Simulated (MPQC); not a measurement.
# KLi (Lithium Potassium), run twice

Wanted: energy and gradient of KLi (Lithium Potassium), UXalpha/pcseg-1 (Cartesian functions).

The results are computed with MPQC 2.3.1.

## (1) The structure to begin with

KLi: 2 atoms, total charge 0, spin state singlet. SMILES: `[Li][K]`. The bond length is the measured one.

Bond lengths: Li1–K2 3.270 Å.

## (2) Try one

The input, mol.in:

```
% KLi
molecule<Molecule>: (
  symmetry = auto
  unit = bohr
  { atoms geometry } = {
    Li [ 0.00000000   0.00000000   0.00000000 ]
    K  [ 0.00000000   0.00000000   6.17940443 ]
  }
)
basis<GaussianBasisSet>: (
  name = "pcseg-1"
  molecule = $:molecule
  basisdir = "."
  puream = no
)
mpqc: (
  checkpoint = no
  savestate = no
  restart = no
  do_energy = yes
  do_gradient = yes
  optimize = no
  mole<UKS>: (
    molecule = $:molecule
    basis = $:basis
    total_charge = 0
    multiplicity = 1
    memory = 1000000000
    print_evals = yes
    maxiter = 1
    functional<StdDenFunctional>: ( name = "XALPHA" )
    integrator<RadialAngularIntegrator>: ( grid = medium )
    guess_wavefunction<UHF>: (
      molecule = $:molecule
      total_charge = 0
      multiplicity = 1
      memory = 1000000000
      value_accuracy = 1e-3
      basis<GaussianBasisSet>: (
        name = "STO-3G"
        molecule = $:molecule
      )
    )
  )
)
```

The basis set pcseg-1 is read from a file made from the Basis Set Exchange's data (not shown).

The run is started by

```sh
$ mpqc -o mol.out mol.in
```

Output:

```text
MPQC: Massively Parallel Quantum Chemistry
                                   Version 2.3.1

  Using IntegralV3 by default for molecular integrals evaluation

  Molecule: setting point group to c2v

      USCF::init: total charge = 0

      Starting from core Hamiltonian guess

      Using symmetric orthogonalization.
      n(basis):            10     0     4     4
      Maximum orthogonalization residual = 1.89377
      Minimum orthogonalization residual = 0.271393
      alpha = [ 7 0 2 2 ]
      beta  = [ 7 0 2 2 ]

  USCF::init: total charge = 0

  Projecting guess wavefunction into the present basis set

      SCF::compute: energy accuracy = 1.0000000e-03

      nuclear repulsion energy =    9.2241899111

      Beginning iterations.  Basis is STO-3G.
      iter     1 energy = -599.9491202156 delta = 5.14530e-01
      iter     2 energy = -600.3213432302 delta = 7.60288e-02
      iter     3 energy = -600.3680741164 delta = 3.41996e-02
      iter     4 energy = -600.3921900021 delta = 2.56626e-02
      iter     5 energy = -600.4089165642 delta = 2.24654e-02
      iter     6 energy = -600.4193151125 delta = 1.90635e-02
      iter     7 energy = -600.4230794024 delta = 1.16376e-02
      iter     8 energy = -600.4240096090 delta = 5.52257e-03
      iter     9 energy = -600.4242649458 delta = 2.86174e-03
      iter    10 energy = -600.4243432300 delta = 1.67865e-03

      <S^2>exact = 0.000000
      <S^2>      = -0.000000

      total scf energy = -600.4243432300

      Projecting the guess density.

        The number of electrons in the guess density = 11
        Using symmetric orthogonalization.
        n(basis):            19     2     7     7
        Maximum orthogonalization residual = 4.85976
        Minimum orthogonalization residual = 0.00571699
        The number of electrons in the projected density = 10.9755

      Projecting the guess density.

        The number of electrons in the guess density = 11
        The number of electrons in the projected density = 10.9755

  alpha = [ 7 0 2 2 ]
  beta  = [ 7 0 2 2 ]

  Molecular formula KLi

  MPQC options:
    matrixkit     = <ReplSCMatrixKit>
    restart       = no
    checkpoint    = no
    savestate     = no
    do_energy     = yes
    do_gradient   = yes
    optimize      = no
    write_pdb     = no
    print_mole    = yes
    print_timings = yes

  SCF::compute: energy accuracy = 1.0000000e-08

  nuclear repulsion energy =    9.2241899111

  Beginning iterations.  Basis is pcseg-1.
  WARNING: BeckeIntegrationWeight usually uses the atomic maximum
           probability radius, however this is not available for
           one of the atoms in your system. The Bragg radius will
           be used instead.
  Integrated electron density error = -0.000089270869
  iter     1 energy = -605.3143313016 delta = 3.25775e-01

  <S^2>exact = 0.000000
  <S^2>      = -0.000000

  total scf energy = -605.3143313016

  SCF::compute: gradient accuracy = 1.0000000e-06

  Integrated electron density error = -0.000005875963
  Total Gradient:
       1  Li  -0.0000000000  -0.0000000000  -0.0033627965
       2   K   0.0000000000   0.0000000000   0.0033627965
ERROR: SC EXCEPTION RAISED:
terminate called after throwing an instance of 'sc::ToleranceExceeded'
```

It took 0.72 s on 1 thread of Arm Neoverse V1, shared host.

## (3) Diagnosis

The iterations ended before the threshold was met.

To mend it: raise the SCF iteration cap from 1.

## (4) Try two

The input, job.in:

```
molecule<Molecule>: (
   symmetry = auto
   unit = bohr
   { atoms geometry } = {
      Li [ 0.00000000   0.00000000   0.00000000 ]
      K  [ 0.00000000   0.00000000   6.17940443 ]
   }
)
basis<GaussianBasisSet>: (
   name = "pcseg-1"
   molecule = $:molecule
   basisdir = "."
   puream = no
)
mpqc: (
   checkpoint = no
   savestate = no
   restart = no
   do_energy = yes
   do_gradient = yes
   optimize = no
   mole<UKS>: (
      molecule = $:molecule
      basis = $:basis
      total_charge = 0
      multiplicity = 1
      memory = 1000000000
      print_evals = yes
      maxiter = 100
      functional<StdDenFunctional>: ( name = "XALPHA" )
      integrator<RadialAngularIntegrator>: ( grid = medium )
      guess_wavefunction<UHF>: (
         molecule = $:molecule
         total_charge = 0
         multiplicity = 1
         memory = 1000000000
         value_accuracy = 1e-3
         basis<GaussianBasisSet>: (
            name = "STO-3G"
            molecule = $:molecule
         )
      )
   )
)
```

The basis set pcseg-1 is read from a file made from the Basis Set Exchange's data (not shown).

The run is started by

```sh
$ mpqc job.in > job.out
```

Output:

```text
MPQC: Massively Parallel Quantum Chemistry
[...]
      USCF::init: total charge = 0
[...]
      iter     1 energy = -599.9491202156 delta = 5.14530e-01
[...]
  WARNING: BeckeIntegrationWeight usually uses the atomic maximum
           probability radius, however this is not available for
[...]
  Integrated electron density error = -0.000089270869
  iter     1 energy = -605.3143313016 delta = 3.25775e-01
[...]
  Integrated electron density error = -0.000008495121
  iter    49 energy = -605.4085044311 delta = 1.94455e-08
  Integrated electron density error = -0.000008495110
  iter    50 energy = -605.4085044311 delta = 1.37316e-08
  Integrated electron density error = -0.000008495104
  iter    51 energy = -605.4085044312 delta = 1.00440e-08
[...]
  <S^2>      = -0.000000
  total scf energy = -605.4085044312
[...]
  Integrated electron density error = -0.000008628665
  Total Gradient:
[...]
Value of the MolecularEnergy: -605.4085044312
  Gradient of the MolecularEnergy:
      1   -0.0000000000
      2   -0.0000000000
      3    0.0021427710
      4    0.0000000000
      5    0.0000000000
      6   -0.0021427710
  Unrestricted Kohn-Sham (UKS) Parameters:
    Function Parameters:
      value_accuracy    = 7.063365e-09 (1.000000e-08) (computed)
      gradient_accuracy = 7.063365e-07 (1.000000e-06) (computed)
      hessian_accuracy  = 0.000000e+00 (1.000000e-04)
[...]
        symmetry = c2v
[...]
        nbasis = 35
[...]
      nalpha = 11
      nbeta = 11
[...]
```

Wall time 3.9 s (1 thread of Arm Neoverse V1, shared host).

## (5) Summary of results

At UXalpha/pcseg-1 (Cartesian functions):

| quantity | value |
| --- | --- |
| total energy | -605.40850 Eh |
| largest force on an atom | 0.110 eV/Å |
